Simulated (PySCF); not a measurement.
# C2H7AsOSi: core binding energies at several levels of theory, part 2 of 3

PySCF 2.14.0. Atoms count from 0. The steps go on from the part before.

## 5. Core-electron binding energies: PBE, X2C

The job: settings as JSON, then the geometry in Å.

```
{"job": {"kind": "xps", "xc": "PBE"}, "charge": 0, "multiplicity": 1}
C     -2.039265    -0.318182    -0.044810
C     -0.643770    -0.189470     0.502839
O     -0.334463    -0.617527     1.592565
Si     0.746545     0.682480    -0.547216
As     2.646961     0.480733     0.836005
H     -2.443668     0.678411    -0.286179
H     -2.017955    -0.888070    -0.988309
H     -2.688014    -0.823129     0.684766
H      0.841249     0.038089    -1.896021
H      0.385540     2.120327    -0.759157
H      3.590428     0.861532    -0.305481
H      2.759070    -1.005443     0.514816
```

Level: delta-SCF UKS PBE, pcX-2 on the ionised atom, pcseg-1 elsewhere, spin-free X2C.

The program printed:

```text
ground state, core basis on atom 0 (C), 153 functions
  cycle   1  E = -2700.08946300  |g| = 7.77e-01
  cycle   2  E = -2698.68825238  |g| = 2.51e+00
  cycle   3  E = -2700.20209191  |g| = 2.75e-01
  cycle   4  E = -2700.21605504  |g| = 1.70e-01
  cycle   5  E = -2700.22236461  |g| = 2.83e-02
  cycle   6  E = -2700.22263802  |g| = 1.04e-02
  cycle   7  E = -2700.22266780  |g| = 2.83e-03
  cycle   8  E = -2700.22266921  |g| = 6.69e-04
  cycle   9  E = -2700.22267123  |g| = 2.44e-04
  E(ground) = -2700.22621900 Eh
hole in C 1s of atom 0
  cycle   1  E = -2689.00018888  |g| = 1.52e+00
  cycle   2  E = -2685.66272760  |g| = 2.70e+00
  cycle   3  E = -2689.19222559  |g| = 8.09e-01
  cycle   4  E = -2689.22177278  |g| = 8.99e-01
  cycle   5  E = -2689.53410163  |g| = 1.93e-01
  cycle   6  E = -2689.55389811  |g| = 7.20e-02
  cycle   7  E = -2689.55676583  |g| = 1.75e-02
  cycle   8  E = -2689.55697739  |g| = 5.68e-03
  cycle   9  E = -2689.55700548  |g| = 1.39e-03
  cycle  10  E = -2689.55700580  |g| = 4.46e-04
  E(ion) = -2689.56043752 Eh   <S^2> = 0.7606   hole on atom = 1.000   binding energy = 290.231 eV
ground state, core basis on atom 1 (C), 153 functions
  cycle   1  E = -2700.22788114  |g| = 7.62e-02
  cycle   2  E = -2700.22708954  |g| = 6.81e-02
  cycle   3  E = -2700.22676411  |g| = 8.02e-02
  cycle   4  E = -2700.22797372  |g| = 1.62e-02
  cycle   5  E = -2700.22803966  |g| = 1.00e-03
  cycle   6  E = -2700.22804043  |g| = 2.98e-04
  E(ground) = -2700.23158831 Eh
hole in C 1s of atom 1
  cycle   1  E = -2688.93191298  |g| = 1.52e+00
  cycle   2  E = -2685.96817125  |g| = 2.67e+00
  cycle   3  E = -2689.12419264  |g| = 7.76e-01
  cycle   4  E = -2688.32093807  |g| = 1.14e+00
  cycle   5  E = -2689.43918298  |g| = 2.88e-01
  cycle   6  E = -2689.47388076  |g| = 2.09e-01
  cycle   7  E = -2689.49428352  |g| = 5.99e-02
  cycle   8  E = -2689.29045540  |g| = 4.30e-01
  cycle   9  E = -2689.49149571  |g| = 7.62e-02
  cycle  10  E = -2689.49688790  |g| = 2.45e-02
  cycle  11  E = -2689.42498926  |g| = 2.81e-01
  cycle  12  E = -2689.40489646  |g| = 3.14e-01
  cycle  13  E = -2689.47468926  |g| = 1.59e-01
  cycle  14  E = -2689.49348339  |g| = 6.43e-02
  cycle  15  E = -2689.49744940  |g| = 2.37e-03
  cycle  16  E = -2689.49745407  |g| = 7.56e-04
  cycle  17  E = -2689.49745447  |g| = 6.32e-04
  cycle  18  E = -2689.49745528  |g| = 3.96e-04
  E(ion) = -2689.50086878 Eh   <S^2> = 0.8653   hole on atom = 1.000   binding energy = 291.998 eV
ground state, core basis on atom 2 (O), 153 functions
  cycle   1  E = -2700.25023958  |g| = 1.21e-01
  cycle   2  E = -2700.24579614  |g| = 1.61e-01
  cycle   3  E = -2700.24842521  |g| = 1.10e-01
  cycle   4  E = -2700.25071018  |g| = 8.29e-03
  cycle   5  E = -2700.25073212  |g| = 1.09e-03
  cycle   6  E = -2700.25073270  |g| = 4.19e-04
  E(ground) = -2700.25401697 Eh
hole in O 1s of atom 2
  cycle   1  E = -2679.67741921  |g| = 2.25e+00
  cycle   2  E = -2677.78873513  |g| = 2.68e+00
  cycle   3  E = -2679.98320268  |g| = 8.83e-01
  cycle   4  E = -2679.26331475  |g| = 1.12e+00
  cycle   5  E = -2680.45245193  |g| = 2.86e-01
  cycle   6  E = -2680.50404641  |g| = 1.57e-01
  cycle   7  E = -2680.51826298  |g| = 4.92e-02
  cycle   8  E = -2680.51987608  |g| = 1.40e-02
  cycle   9  E = -2680.51997538  |g| = 5.37e-03
  cycle  10  E = -2680.51999797  |g| = 1.15e-03
  cycle  11  E = -2680.52000087  |g| = 2.85e-04
  E(ion) = -2680.52326742 Eh   <S^2> = 0.7595   hole on atom = 1.000   binding energy = 536.901 eV
ground state, core basis on atom 3 (Si), 164 functions
  cycle   1  E = -2700.28818913  |g| = 2.69e-01
  cycle   2  E = -2700.28506239  |g| = 1.37e-01
  cycle   3  E = -2700.27139352  |g| = 2.92e-01
  cycle   4  E = -2700.28864189  |g| = 1.80e-02
  cycle   5  E = -2700.28869152  |g| = 4.58e-03
  cycle   6  E = -2700.28869712  |g| = 7.54e-04
  cycle   7  E = -2700.28869837  |g| = 3.03e-04
  E(ground) = -2700.29190434 Eh
hole in Si 1s of atom 3
  cycle   1  E = -2631.45431107  |g| = 4.42e+00
  cycle   2  E = -2630.47006902  |g| = 2.72e+00
  cycle   3  E = -2630.82090637  |g| = 1.67e+00
  cycle   4  E = -2632.17568999  |g| = 9.60e-01
  cycle   5  E = -2632.40032138  |g| = 5.49e-01
  cycle   6  E = -2632.55359691  |g| = 1.04e-01
  cycle   7  E = -2632.56021320  |g| = 3.89e-02
  cycle   8  E = -2632.56127175  |g| = 1.09e-02
  cycle   9  E = -2632.56134301  |g| = 2.94e-03
  cycle  10  E = -2632.56134695  |g| = 9.67e-04
  cycle  11  E = -2632.56134828  |g| = 1.49e-04
  E(ion) = -2632.56458209 Eh   <S^2> = 0.7517   hole on atom = 1.000   binding energy = 1842.954 eV
hole in Si 2p of atom 3
  cycle   1  E = -2696.04022244  |g| = 1.24e+00
  cycle   2  E = -2695.10490537  |g| = 1.70e+00
  cycle   3  E = -2696.04769907  |g| = 8.35e-01
  cycle   4  E = -2696.33889494  |g| = 3.52e-01
  cycle   5  E = -2696.37063539  |g| = 1.67e-01
  cycle   6  E = -2696.38880362  |g| = 3.03e-02
  cycle   7  E = -2696.38926146  |g| = 1.06e-02
  cycle   8  E = -2696.38932563  |g| = 3.46e-03
  cycle   9  E = -2696.38933247  |g| = 8.41e-04
  cycle  10  E = -2696.38933099  |g| = 1.62e-04
  E(ion) = -2696.39256334 Eh   <S^2> = 0.7528   hole on atom = 1.002   binding energy = 106.106 eV
  2p3/2 = 105.880 eV   2p1/2 = 106.503 eV
```

It took 21 s on 1 thread of Arm Neoverse V1, shared host; peak memory 0.57 GiB.

Binding energies by hole, beside the orbital energy of the ground state; the difference holds orbital relaxation and, for a density functional, its self-interaction error:

| hole | stands for | environment | ΔSCF (eV; 2p as the shell's mean) | −ε (eV) | ⟨S²⟩ |
| --- | --- | --- | --- | --- | --- |
| C1s on C0 | C0 | methyl carbon α to a carbonyl | 290.23 | 269.5 | 0.761 |
| C1s on C1 | C1 | carbonyl carbon | 292.00 (doubtful) | 271.5 | 0.865 |
| O1s on O2 | O2 | carbonyl oxygen | 536.90 | 510.8 | 0.759 |
| Si1s on Si3 | Si3 | silicon bonded to C, As, 2 H | 1842.95 | 1783.8 | 0.752 |
| Si2p on Si3 | Si3 | silicon bonded to C, As, 2 H | 106.09 | 94.3 | 0.753 |

Doubtful: the ion did not converge, its hole moved, or its ⟨S²⟩ is well above 0.75.

With the spin-orbit splitting: Si3 2p3/2 105.88, 2p1/2 106.50 eV. The table gives each 2p level as the mean over the whole 2p shell (two parts 2p3/2, one part 2p1/2), which differs a little from the single hole in the log.

## 6. Core holes by ΔSCF: HF, X2C

Same as in step 5 but for these lines:

```diff
@@ -1,2 +1,2 @@
-{"job": {"kind": "xps", "xc": "PBE"}, "charge": 0, "multiplicity": 1}
+{"job": {"kind": "xps", "xc": "HF"}, "charge": 0, "multiplicity": 1}
 C     -2.039265    -0.318182    -0.044810
```

With the program's defaults for keys left out, this is: delta-SCF UKS HF, pcX-2 on the ionised atom, pcseg-1 elsewhere, spin-free X2C.

The program printed:

```text
ground state, core basis on atom 0 (C), 153 functions
  cycle   1  E = -2697.47348809  |g| = 7.19e-01
  cycle   2  E = -2697.54566805  |g| = 6.13e-01
  cycle   3  E = -2697.61761924  |g| = 6.96e-02
  cycle   4  E = -2697.62038850  |g| = 2.21e-02
  cycle   5  E = -2697.62067817  |g| = 8.78e-03
  cycle   6  E = -2697.62073376  |g| = 3.73e-03
  cycle   7  E = -2697.62074246  |g| = 1.15e-03
  cycle   8  E = -2697.62074333  |g| = 2.80e-04
  E(ground) = -2697.62074333 Eh
hole in C 1s of atom 0
  cycle   1  E = -2686.37137127  |g| = 1.49e+00
  cycle   2  E = -2686.72614141  |g| = 7.63e-01
  cycle   3  E = -2686.91388072  |g| = 1.36e-01
  cycle   4  E = -2686.92008548  |g| = 6.08e-02
  cycle   5  E = -2686.92163340  |g| = 1.71e-02
  cycle   6  E = -2686.92211810  |g| = 9.46e-03
  cycle   7  E = -2686.92233249  |g| = 3.56e-03
  cycle   8  E = -2686.92236068  |g| = 1.23e-03
  cycle   9  E = -2686.92236467  |g| = 7.52e-04
  cycle  10  E = -2686.92236631  |g| = 7.08e-04
  cycle  11  E = -2686.92236805  |g| = 6.96e-04
  cycle  12  E = -2686.92237420  |g| = 6.64e-04
  cycle  13  E = -2686.92239963  |g| = 5.42e-04
  cycle  14  E = -2686.92241932  |g| = 4.36e-04
  E(ion) = -2686.92241932 Eh   <S^2> = 0.7950   hole on atom = 1.000   binding energy = 291.116 eV
ground state, core basis on atom 1 (C), 153 functions
  cycle   1  E = -2697.62936775  |g| = 3.34e-02
  cycle   2  E = -2697.62951149  |g| = 8.37e-03
  cycle   3  E = -2697.62952178  |g| = 5.07e-03
  cycle   4  E = -2697.62952677  |g| = 7.87e-04
  cycle   5  E = -2697.62952694  |g| = 2.12e-04
  E(ground) = -2697.62952694 Eh
hole in C 1s of atom 1
  cycle   1  E = -2686.29685050  |g| = 1.49e+00
  cycle   2  E = -2686.53996641  |g| = 9.75e-01
  cycle   3  E = -2686.83219927  |g| = 2.39e-01
  cycle   4  E = -2686.85317148  |g| = 7.60e-02
  cycle   5  E = -2686.85641352  |g| = 2.95e-02
  cycle   6  E = -2686.85866626  |g| = 2.82e-02
  cycle   7  E = -2686.85963338  |g| = 2.87e-02
  cycle   8  E = -2686.85466075  |g| = 2.30e-02
  cycle   9  E = -2686.84958119  |g| = 1.30e-02
  cycle  10  E = -2686.84909773  |g| = 6.21e-03
[... 30 cycles left out ...]
  cycle  41  E = -2686.84873617  |g| = 4.61e-03
  cycle  42  E = -2686.84877089  |g| = 4.59e-03
  cycle  43  E = -2686.84871683  |g| = 4.65e-03
  cycle  44  E = -2686.84870776  |g| = 4.65e-03
  cycle  45  E = -2686.84872325  |g| = 4.64e-03
  cycle  46  E = -2686.84872140  |g| = 4.64e-03
  cycle  47  E = -2686.84869981  |g| = 4.69e-03
  cycle  48  E = -2686.84869107  |g| = 4.72e-03
  cycle  49  E = -2686.84816265  |g| = 6.40e-03
  cycle  50  E = -2686.84857323  |g| = 4.90e-03
hole again with damping 0.5
  cycle   1  E = -2686.29685050  |g| = 1.49e+00
  cycle   2  E = -2686.53996641  |g| = 9.75e-01
  cycle   3  E = -2686.84779283  |g| = 1.14e-01
  cycle   4  E = -2686.85312353  |g| = 5.29e-02
  cycle   5  E = -2686.85473957  |g| = 3.78e-02
  cycle   6  E = -2686.85687495  |g| = 2.87e-02
  cycle   7  E = -2686.85900162  |g| = 2.85e-02
  cycle   8  E = -2686.86014917  |g| = 2.91e-02
  cycle   9  E = -2686.85242261  |g| = 1.96e-02
  cycle  10  E = -2686.84985135  |g| = 1.13e-02
[... 60 cycles left out ...]
  cycle  71  E = -2686.84879828  |g| = 4.55e-03
  cycle  72  E = -2686.84873089  |g| = 4.60e-03
  cycle  73  E = -2686.84695114  |g| = 1.23e-02
  cycle  74  E = -2686.84839659  |g| = 5.42e-03
  cycle  75  E = -2686.84809171  |g| = 6.64e-03
  cycle  76  E = -2686.84976145  |g| = 6.93e-03
  cycle  77  E = -2686.84862864  |g| = 4.76e-03
  cycle  78  E = -2686.84859000  |g| = 4.84e-03
  cycle  79  E = -2686.84866845  |g| = 4.69e-03
  cycle  80  E = -2686.84863294  |g| = 4.75e-03
hole again, all orbitals by overlap
  cycle   1  E = -2686.29685050  |g| = 1.49e+00
  cycle   2  E = -2686.53996641  |g| = 9.75e-01
  cycle   3  E = -2686.84779283  |g| = 1.14e-01
  cycle   4  E = -2686.85312353  |g| = 5.29e-02
  cycle   5  E = -2686.85473957  |g| = 3.78e-02
  cycle   6  E = -2686.85687495  |g| = 2.87e-02
  cycle   7  E = -2686.85900162  |g| = 2.85e-02
  cycle   8  E = -2686.86014917  |g| = 2.91e-02
  cycle   9  E = -2686.85242261  |g| = 1.96e-02
  cycle  10  E = -2686.84985135  |g| = 1.13e-02
[... 60 cycles left out ...]
  cycle  71  E = -2686.84879828  |g| = 4.55e-03
  cycle  72  E = -2686.84873089  |g| = 4.60e-03
  cycle  73  E = -2686.84695114  |g| = 1.23e-02
  cycle  74  E = -2686.84839659  |g| = 5.42e-03
  cycle  75  E = -2686.84809171  |g| = 6.64e-03
  cycle  76  E = -2686.84976145  |g| = 6.93e-03
  cycle  77  E = -2686.84862864  |g| = 4.76e-03
  cycle  78  E = -2686.84859000  |g| = 4.84e-03
  cycle  79  E = -2686.84866845  |g| = 4.69e-03
  cycle  80  E = -2686.84863294  |g| = 4.75e-03
  E(ion) = -2686.84863294 Eh   <S^2> = 0.9239   hole on atom = 1.000   binding energy = 293.363 eV
ground state, core basis on atom 2 (O), 153 functions
  cycle   1  E = -2697.64956134  |g| = 3.67e-02
  cycle   2  E = -2697.64965861  |g| = 1.67e-02
  cycle   3  E = -2697.64970016  |g| = 6.71e-03
  cycle   4  E = -2697.64970847  |g| = 6.42e-04
  cycle   5  E = -2697.64970872  |g| = 2.78e-04
  E(ground) = -2697.64970872 Eh
hole in O 1s of atom 2
  cycle   1  E = -2677.07097503  |g| = 2.20e+00
  cycle   2  E = -2677.58208655  |g| = 1.23e+00
  cycle   3  E = -2677.90783615  |g| = 1.16e-01
  cycle   4  E = -2677.91311442  |g| = 3.20e-02
  cycle   5  E = -2677.91385083  |g| = 1.52e-02
  cycle   6  E = -2677.91416746  |g| = 4.99e-03
  cycle   7  E = -2677.91420718  |g| = 2.20e-03
  cycle   8  E = -2677.91421566  |g| = 9.24e-04
  cycle   9  E = -2677.91421729  |g| = 2.92e-04
  E(ion) = -2677.91421729 Eh   <S^2> = 0.7734   hole on atom = 1.000   binding energy = 537.030 eV
ground state, core basis on atom 3 (Si), 164 functions
  cycle   1  E = -2697.68652698  |g| = 7.94e-02
  cycle   2  E = -2697.68677896  |g| = 2.71e-02
  cycle   3  E = -2697.68687487  |g| = 1.48e-02
  cycle   4  E = -2697.68691530  |g| = 8.80e-04
  cycle   5  E = -2697.68691578  |g| = 3.81e-04
  E(ground) = -2697.68691578 Eh
hole in Si 1s of atom 3
  cycle   1  E = -2628.72285096  |g| = 4.32e+00
  cycle   2  E = -2629.65075897  |g| = 1.06e+00
  cycle   3  E = -2629.78571153  |g| = 1.47e-01
  cycle   4  E = -2629.79312554  |g| = 6.96e-02
  cycle   5  E = -2629.79507084  |g| = 1.33e-02
  cycle   6  E = -2629.79519275  |g| = 4.44e-03
  cycle   7  E = -2629.79523495  |g| = 2.28e-03
  cycle   8  E = -2629.79525091  |g| = 1.36e-03
  cycle   9  E = -2629.79525817  |g| = 7.60e-04
  cycle  10  E = -2629.79526106  |g| = 3.73e-04
  E(ion) = -2629.79526106 Eh   <S^2> = 0.7567   hole on atom = 1.000   binding energy = 1847.426 eV
hole in Si 2p of atom 3
  cycle   1  E = -2693.43472090  |g| = 1.21e+00
  cycle   2  E = -2693.71703223  |g| = 4.55e-01
  cycle   3  E = -2693.77016962  |g| = 7.22e-02
  cycle   4  E = -2693.77226728  |g| = 3.85e-02
  cycle   5  E = -2693.77301628  |g| = 1.01e-02
  cycle   6  E = -2693.77317922  |g| = 5.59e-03
  cycle   7  E = -2693.77328598  |g| = 3.05e-03
  cycle   8  E = -2693.77332840  |g| = 1.64e-03
  cycle   9  E = -2693.77334207  |g| = 7.85e-04
  cycle  10  E = -2693.77334508  |g| = 4.80e-04
  E(ion) = -2693.77334508 Eh   <S^2> = 0.7729   hole on atom = 1.002   binding energy = 106.494 eV
  2p3/2 = 106.288 eV   2p1/2 = 106.882 eV
```

It took 95 s on 1 thread of Arm Neoverse V1, shared host; peak memory 0.61 GiB.

**What went wrong.** The run did not converge. Numbers from the part that failed are no properties of the molecule.

## 7. X-ray photoelectron lines: SCAN, X2C

Same as in step 6 but for these lines:

```diff
@@ -1,2 +1,2 @@
-{"job": {"kind": "xps", "xc": "HF"}, "charge": 0, "multiplicity": 1}
+{"job": {"kind": "xps", "basis": "pcX-1"}, "charge": 0, "multiplicity": 1}
 C     -2.039265    -0.318182    -0.044810
```

Level: delta-SCF UKS SCAN, pcX-1 on the ionised atom, pcseg-1 elsewhere, spin-free X2C.

The program printed:

```text
ground state, core basis on atom 0 (C), 132 functions
  cycle   1  E = -2700.96041296  |g| = 6.88e-01
  cycle   2  E = -2700.24032569  |g| = 1.90e+00
  cycle   3  E = -2701.05474001  |g| = 1.91e-01
  cycle   4  E = -2701.06176563  |g| = 9.47e-02
  cycle   5  E = -2701.06386327  |g| = 1.26e-02
  cycle   6  E = -2701.06391100  |g| = 5.49e-03
  cycle   7  E = -2701.06392152  |g| = 1.65e-03
  cycle   8  E = -2701.06392354  |g| = 2.87e-04
  E(ground) = -2701.00495419 Eh
hole in C 1s of atom 0
  cycle   1  E = -2689.80699875  |g| = 1.50e+00
  cycle   2  E = -2687.21385743  |g| = 2.33e+00
  cycle   3  E = -2690.05494198  |g| = 7.21e-01
  cycle   4  E = -2690.17995787  |g| = 6.66e-01
  cycle   5  E = -2690.34806511  |g| = 1.97e-01
  cycle   6  E = -2690.36504149  |g| = 5.91e-02
  cycle   7  E = -2690.36692622  |g| = 1.24e-02
  cycle   8  E = -2690.36703692  |g| = 4.75e-03
  cycle   9  E = -2690.36705598  |g| = 1.51e-03
  cycle  10  E = -2690.36705886  |g| = 6.63e-04
  cycle  11  E = -2690.36705962  |g| = 2.87e-04
  E(ion) = -2690.30684175 Eh   <S^2> = 0.7670   hole on atom = 1.000   binding energy = 291.110 eV
ground state, core basis on atom 1 (C), 132 functions
  cycle   1  E = -2701.06259166  |g| = 4.94e-02
  cycle   2  E = -2701.06181692  |g| = 7.70e-02
  cycle   3  E = -2701.06297983  |g| = 2.45e-02
  cycle   4  E = -2701.06310009  |g| = 5.11e-03
  cycle   5  E = -2701.06310590  |g| = 1.20e-03
  cycle   6  E = -2701.06310437  |g| = 2.57e-04
  E(ground) = -2701.00381819 Eh
hole in C 1s of atom 1
  cycle   1  E = -2689.72844336  |g| = 1.50e+00
  cycle   2  E = -2687.23653188  |g| = 2.40e+00
  cycle   3  E = -2689.93526688  |g| = 7.67e-01
  cycle   4  E = -2689.94698186  |g| = 7.59e-01
  cycle   5  E = -2690.24878152  |g| = 3.00e-01
  cycle   6  E = -2690.28350606  |g| = 1.34e-01
  cycle   7  E = -2690.29653740  |g| = 4.43e-02
  cycle   8  E = -2690.29767290  |g| = 1.36e-02
  cycle   9  E = -2690.29782384  |g| = 5.86e-03
  cycle  10  E = -2690.29787393  |g| = 3.43e-03
  cycle  11  E = -2690.29789855  |g| = 3.02e-03
  cycle  12  E = -2690.29791241  |g| = 9.36e-04
  cycle  13  E = -2690.29791263  |g| = 3.86e-04
  E(ion) = -2690.23698967 Eh   <S^2> = 0.8825   hole on atom = 1.000   binding energy = 292.980 eV
ground state, core basis on atom 2 (O), 132 functions
  cycle   1  E = -2701.06529726  |g| = 4.43e-02
  cycle   2  E = -2701.06422332  |g| = 8.12e-02
  cycle   3  E = -2701.06556972  |g| = 2.13e-02
  cycle   4  E = -2701.06564997  |g| = 6.89e-03
  cycle   5  E = -2701.06565925  |g| = 8.74e-04
  cycle   6  E = -2701.06565945  |g| = 1.80e-04
  E(ground) = -2701.00397410 Eh
hole in O 1s of atom 2
  cycle   1  E = -2680.46393768  |g| = 2.21e+00
  cycle   2  E = -2678.96193236  |g| = 2.38e+00
  cycle   3  E = -2680.79524982  |g| = 8.53e-01
  cycle   4  E = -2681.08690581  |g| = 5.81e-01
  cycle   5  E = -2681.27097887  |g| = 1.82e-01
  cycle   6  E = -2681.29496042  |g| = 5.05e-02
  cycle   7  E = -2681.29629504  |g| = 2.44e-02
  cycle   8  E = -2681.29679144  |g| = 7.93e-03
  cycle   9  E = -2681.29682807  |g| = 2.62e-03
  cycle  10  E = -2681.29683736  |g| = 8.28e-04
  cycle  11  E = -2681.29683511  |g| = 4.04e-04
  E(ion) = -2681.23700665 Eh   <S^2> = 0.7661   hole on atom = 1.000   binding energy = 537.887 eV
ground state, core basis on atom 3 (Si), 144 functions
  cycle   1  E = -2701.16071530  |g| = 1.80e-01
  cycle   2  E = -2701.16063973  |g| = 3.99e-02
  cycle   3  E = -2701.15970945  |g| = 7.59e-02
  cycle   4  E = -2701.16083910  |g| = 1.19e-02
  cycle   5  E = -2701.16086734  |g| = 2.53e-03
  cycle   6  E = -2701.16086654  |g| = 1.58e-04
  E(ground) = -2701.05920032 Eh
hole in Si 1s of atom 3
  cycle   1  E = -2632.22254839  |g| = 4.35e+00
  cycle   2  E = -2631.84554426  |g| = 2.34e+00
  cycle   3  E = -2632.15403997  |g| = 1.37e+00
  cycle   4  E = -2633.08472930  |g| = 7.16e-01
  cycle   5  E = -2633.23320961  |g| = 3.52e-01
  cycle   6  E = -2633.29563245  |g| = 6.76e-02
  cycle   7  E = -2633.29883185  |g| = 1.87e-02
  cycle   8  E = -2633.29908473  |g| = 5.55e-03
  cycle   9  E = -2633.29910592  |g| = 1.78e-03
  cycle  10  E = -2633.29910924  |g| = 6.67e-04
  cycle  11  E = -2633.29910915  |g| = 2.68e-04
  E(ion) = -2633.20581750 Eh   <S^2> = 0.7529   hole on atom = 1.000   binding energy = 1846.385 eV
hole in Si 2p of atom 3
  cycle   1  E = -2696.87829452  |g| = 1.24e+00
  cycle   2  E = -2696.34577319  |g| = 1.40e+00
  cycle   3  E = -2696.96907855  |g| = 7.04e-01
  cycle   4  E = -2697.18969211  |g| = 2.61e-01
  cycle   5  E = -2697.20977279  |g| = 1.12e-01
  cycle   6  E = -2697.21799533  |g| = 1.59e-02
  cycle   7  E = -2697.21814241  |g| = 5.93e-03
  cycle   8  E = -2697.21816351  |g| = 2.37e-03
  cycle   9  E = -2697.21816810  |g| = 6.98e-04
  cycle  10  E = -2697.21816679  |g| = 3.37e-04
  E(ion) = -2697.12770546 Eh   <S^2> = 0.7537   hole on atom = 1.002   binding energy = 106.981 eV
  2p3/2 = 106.761 eV   2p1/2 = 107.381 eV
```

Wall time 26 s (1 thread of Arm Neoverse V1, shared host); peak memory 0.52 GiB.

The holes in one table. −ε is the ground-state orbital energy:

| hole | stands for | environment | ΔSCF (eV; 2p as the shell's mean) | −ε (eV) | ⟨S²⟩ |
| --- | --- | --- | --- | --- | --- |
| C1s on C0 | C0 | methyl carbon α to a carbonyl | 291.11 | 273.9 | 0.767 |
| C1s on C1 | C1 | carbonyl carbon | 292.98 (doubtful) | 276.0 | 0.883 |
| O1s on O2 | O2 | carbonyl oxygen | 537.89 | 516.6 | 0.766 |
| Si1s on Si3 | Si3 | silicon bonded to C, As, 2 H | 1846.38 | 1793.7 | 0.753 |
| Si2p on Si3 | Si3 | silicon bonded to C, As, 2 H | 106.97 | 96.6 | 0.754 |

Doubtful: the ion did not converge, its hole moved, or its ⟨S²⟩ is well above 0.75.

With the spin-orbit splitting: Si3 2p3/2 106.76, 2p1/2 107.38 eV. The table gives each 2p level as the mean over the whole 2p shell (two parts 2p3/2, one part 2p1/2), which differs a little from the single hole in the log.

[end of part 2 of 3]
